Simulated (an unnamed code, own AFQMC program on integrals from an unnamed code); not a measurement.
# The tin atom (triplet): quantum Monte Carlo beside coupled cluster, def2-TZVP, part 2 of 2

unnamed code, Gaussian basis, and an in-house AFQMC program on its integrals; all values are calculated; def2-TZVP, frozen cores. Earlier steps stand in the parts before.

### 13 Phaseless AFQMC, CISD trial on UHF

It reads the integrals that the CCSD(T) run on this determinant wrote.

The run is started by

```
afqmc ham --method phaseless --trial cisd --walkers 4000 --populations 20 --least-time 60 --time-step 0.005 --steps-per-block 50 --equilibration-blocks 28 --max-blocks 4000 --target-error 7e-05 --factor-cut 1e-05 --start spin_pure --seed 1740 --release-times 0.24,0.5,1,1.5 --release-step 0.02 --release-every 3 --taylor-order 6
```

The program printed:

```text
orbitals 41  electrons 3 1  factors 303 of 315
reference energy -213.33991659 Eh
CCSD correlation -0.05596279 Eh in 9 cycles, weight of the determinant in the CISD state 0.9457
energy of the start -213.395836 Eh
 block  time / (1/Eh)  mean weight  energy / Eh
     1     0.250  1.0000  -213.395904
     2     0.500  0.9999  -213.396094
     3     0.750  0.9999  -213.396370
     4     1.000  1.0000  -213.396601
     5     1.250  0.9999  -213.396805
     6     1.500  0.9999  -213.397000
     7     1.750  1.0000  -213.397116
     8     2.000  1.0000  -213.397282
     9     2.250  1.0000  -213.397382
    10     2.500  1.0000  -213.397441
    11     2.750  1.0000  -213.397574
    12     3.000  1.0000  -213.397577
    13     3.250  1.0001  -213.397635
    14     3.500  1.0000  -213.397631
    15     3.750  1.0000  -213.397741
    16     4.000  1.0000  -213.397719
    17     4.250  1.0001  -213.397693
    18     4.500  1.0001  -213.397764
    19     4.750  1.0000  -213.397759
    20     5.000  0.9999  -213.397738
    21     5.250  0.9999  -213.397704
    22     5.500  0.9999  -213.397732
    23     5.750  1.0001  -213.397610
    24     6.000  1.0000  -213.397645
    25     6.250  1.0000  -213.397704
    26     6.500  1.0000  -213.397661
    27     6.750  1.0000  -213.397718
    28     7.000  1.0001  -213.397870
    29     7.250  0.9998  -213.397802
    30     7.500  1.0000  -213.397819
    31     7.750  1.0000  -213.397814
    32     8.000  1.0001  -213.397795
    33     8.250  0.9999  -213.397878
    34     8.500  0.9999  -213.397876
    35     8.750  0.9998  -213.398042
    36     9.000  1.0000  -213.397903
    37     9.250  1.0001  -213.397812
    38     9.500  1.0000  -213.397747
    39     9.750  1.0000  -213.397651
    40    10.000  1.0000  -213.397703
    41    10.250  1.0000  -213.397658
    42    10.500  1.0000  -213.397701
    43    10.750  1.0000  -213.397677
    44    11.000  1.0000  -213.397667
    45    11.250  0.9999  -213.397651
    46    11.500  1.0000  -213.397634
    47    11.750  1.0000  -213.397659
    48    12.000  1.0000  -213.397622
    49    12.250  0.9999  -213.397686
    50    12.500  1.0001  -213.397679
    51    12.750  0.9998  -213.397780
    52    13.000  0.9999  -213.397740
    53    13.250  0.9999  -213.397826
    54    13.500  1.0000  -213.397693
    55    13.750  1.0001  -213.397831
    56    14.000  1.0000  -213.397756
    57    14.250  1.0001  -213.397857
    58    14.500  0.9998  -213.397877
    59    14.750  1.0000  -213.397865
    60    15.000  1.0001  -213.397770
    61    15.250  1.0000  -213.397791
    62    15.500  1.0002  -213.397868
    63    15.750  1.0000  -213.397846
    64    16.000  0.9999  -213.397803
    65    16.250  1.0000  -213.397771
    66    16.500  1.0001  -213.397629
    67    16.750  1.0001  -213.397610
    68    17.000  0.9998  -213.397635
    69    17.250  1.0000  -213.397774
    70    17.500  1.0000  -213.397847
    71    17.750  0.9998  -213.397773
    72    18.000  1.0001  -213.397702
    73    18.250  0.9999  -213.397806
    74    18.500  1.0001  -213.397735
    75    18.750  0.9999  -213.397834
    76    19.000  0.9999  -213.397709
    77    19.250  1.0001  -213.397678
    78    19.500  1.0000  -213.397647
error from the spread of 20 populations
released: time / (1/Eh)  energy / Eh  error  mean overlap
  0.24  -213.396936  0.001035  1.0006
  0.50  -213.397812  0.000022  0.9996
  1.00  -213.397835  0.000019  0.9993
  1.50  -213.397861  0.000016  0.9980
energy -213.397759 +/- 0.000028 Eh
```

Energy -5806.8488 ± 0.0008 eV. Caveats: constraint bias not in the error.

### 14 Phaseless AFQMC, single-determinant trial on UHF

It reads the integrals that the CCSD(T) run on this determinant wrote.

The run is started by

```
afqmc ham --method phaseless --trial hf --walkers 4000 --populations 20 --least-time 40 --time-step 0.005 --steps-per-block 20 --equilibration-blocks 112 --max-blocks 4000 --target-error 0.00036 --factor-cut 1e-05 --start spin_pure --seed 963 --taylor-order 6
```

The program printed:

```text
orbitals 41  electrons 3 1  factors 303 of 315
reference energy -213.33991659 Eh
CCSD correlation -0.05596279 Eh in 9 cycles, weight of the determinant in the CISD state 0.9457
energy of the start -213.339984 Eh
 block  time / (1/Eh)  mean weight  energy / Eh
     1     0.100  1.0001  -213.346914
     2     0.200  1.0002  -213.352606
     3     0.300  1.0002  -213.357511
     4     0.400  1.0003  -213.361541
     5     0.500  1.0002  -213.365420
     6     0.600  1.0002  -213.368631
     7     0.700  1.0002  -213.371216
     8     0.800  1.0001  -213.373899
     9     0.900  1.0002  -213.375826
    10     1.000  1.0002  -213.377962
    13     1.300  1.0001  -213.382810
    19     1.900  1.0001  -213.388904
    25     2.500  1.0000  -213.392330
    31     3.100  1.0000  -213.393500
    37     3.700  1.0000  -213.396047
    43     4.300  1.0000  -213.395727
    49     4.900  1.0001  -213.395872
    55     5.500  1.0000  -213.398161
    61     6.100  0.9999  -213.398024
    67     6.700  1.0001  -213.400323
    73     7.300  0.9999  -213.398952
    79     7.900  1.0001  -213.397943
    85     8.500  1.0000  -213.397357
    91     9.100  0.9999  -213.397052
    97     9.700  1.0000  -213.397257
   103    10.300  1.0001  -213.397159
   109    10.900  1.0000  -213.396225
   115    11.500  1.0000  -213.396798
   121    12.100  1.0000  -213.397944
   127    12.700  0.9999  -213.397067
   133    13.300  1.0001  -213.397951
   139    13.900  1.0000  -213.395312
   145    14.500  1.0000  -213.394353
   151    15.100  1.0000  -213.394416
   157    15.700  1.0001  -213.394691
   163    16.300  1.0000  -213.396168
   169    16.900  1.0001  -213.396430
   175    17.500  1.0001  -213.395669
   181    18.100  0.9998  -213.395556
   187    18.700  1.0000  -213.394945
   193    19.300  1.0001  -213.395501
   199    19.900  1.0001  -213.394942
   205    20.500  1.0001  -213.394013
   211    21.100  1.0000  -213.395933
   217    21.700  1.0000  -213.396048
   223    22.300  1.0001  -213.395523
   229    22.900  1.0000  -213.395910
   235    23.500  0.9999  -213.395948
   241    24.100  1.0001  -213.394674
   247    24.700  0.9999  -213.395386
   253    25.300  1.0003  -213.395870
   259    25.900  0.9998  -213.395069
   265    26.500  0.9999  -213.395109
   271    27.100  0.9999  -213.395027
error from the spread of 20 populations
energy -213.395675 +/- 0.000350 Eh
```

Hardware: 1 × NVIDIA H100 80GB HBM3 with 1 thread of AMD EPYC 7R13 (Zen 3), shared host.

Energy -5806.7921 ± 0.0095 eV. Caveats: constraint bias not in the error.

### 15 Free-projection AFQMC, CISD trial on UHF

It reads the integrals that the CCSD(T) run on this determinant wrote.

The run is started by

```
afqmc ham --method free --trial cisd --walkers 4000 --time-step 0.03 --max-blocks 4000 --target-error 0.00014 --factor-cut 1e-05 --seed 9412 --times 0,0.3,0.6,1.2,1.8,2.4,3.6,4.8,6 --taylor-order 8
```

The program printed:

```text
orbitals 41  electrons 3 1  factors 303 of 315
reference energy -213.33991659 Eh
CCSD correlation -0.05596279 Eh in 9 cycles, weight of the determinant in the CISD state 0.9457
repeat  energy at the last time / Eh  error
    10  -213.397846  0.000071
    20  -213.397868  0.000037
    30  -213.397872  0.000025
time / (1/Eh)  energy / Eh  error  mean overlap
  0.00  -213.395878  0.000001  1.0575
  0.30  -213.396749  0.000005  1.0571
  0.60  -213.397203  0.000006  1.0573
  1.20  -213.397616  0.000007  1.0571
  1.80  -213.397768  0.000008  1.0573
  2.40  -213.397827  0.000009  1.0567
  3.60  -213.397890  0.000009  1.0565
  4.80  -213.397899  0.000012  1.0578
  6.00  -213.397873  0.000024  1.0594
energy -213.397873 +/- 0.000024 Eh
```

Hardware: 1 × NVIDIA H100 80GB HBM3 with 1 thread of AMD EPYC 7R13 (Zen 3), shared host.

Energy -5806.8519 ± 0.0007 eV. Caveats: remainder of the start not in the error.

### 16 All levels side by side

The full CI on restricted orbitals is not used as the yardstick for these unrestricted rows.

On the UHF determinant, counted from CCSDT(Q) (a yardstick, not exact):

```
                                                              level  energy (eV)  from CCSDT(Q) (kcal/mol)  statistical error (kcal/mol)
                                                                 HF   -5805.2749                    +36.38                                    
                                                                MP2   -5806.4451                     +9.39                                    
                                                               CCSD   -5806.7977                     +1.26                                    
                                                            CCSD(T)   -5806.8395                     +0.30                                    
                                                           CCSDT(Q)   -5806.8525                      0.00                                    
              Phaseless AFQMC, CISD trial, step 0.005, 4000 walkers   -5806.8488                     +0.08                          0.02
Phaseless AFQMC, single-determinant trial, step 0.005, 4000 walkers   -5806.7921                     +1.39                          0.22
         Free-projection AFQMC, CISD trial, step 0.03, 4000 walkers   -5806.8519                     +0.01                          0.02
```

The functionals' totals stand on their own zeros and serve differences with other points: PBE -5830.022 eV; r2SCAN -5832.234 eV; PBE0 -5830.276 eV; B3LYP -5832.147 eV; wB97M-V -5828.850 eV; B2PLYP -5822.584 eV.

### 17 What came out

This closing draws on all 2 parts.

```
                                                      quantity                  value
                                  CCSD(T) on UHF from CCSDT(Q)         +0.30 kcal/mol
              Phaseless AFQMC, CISD trial on UHF from CCSDT(Q)  +0.08 ± 0.02 kcal/mol
Phaseless AFQMC, single-determinant trial on UHF from CCSDT(Q)  +1.39 ± 0.22 kcal/mol
        Free-projection AFQMC, CISD trial on UHF from CCSDT(Q)  +0.01 ± 0.02 kcal/mol
```

**Reading.** On UHF the phaseless walk with the CISD trial lies +0.08 kcal/mol from CCSDT(Q), 5 times its error bar. A single-determinant trial moves the result by +1.31 kcal/mol. Free projection has no constraint; at the last time it gives +0.01 ± 0.02 kcal/mol, and from a start that isn't spin pure other spins can mix in. Error bars are statistical and leave out the constraint, the time step and what remains of the start. Sn carries a core potential, and spin-orbit coupling is left out.
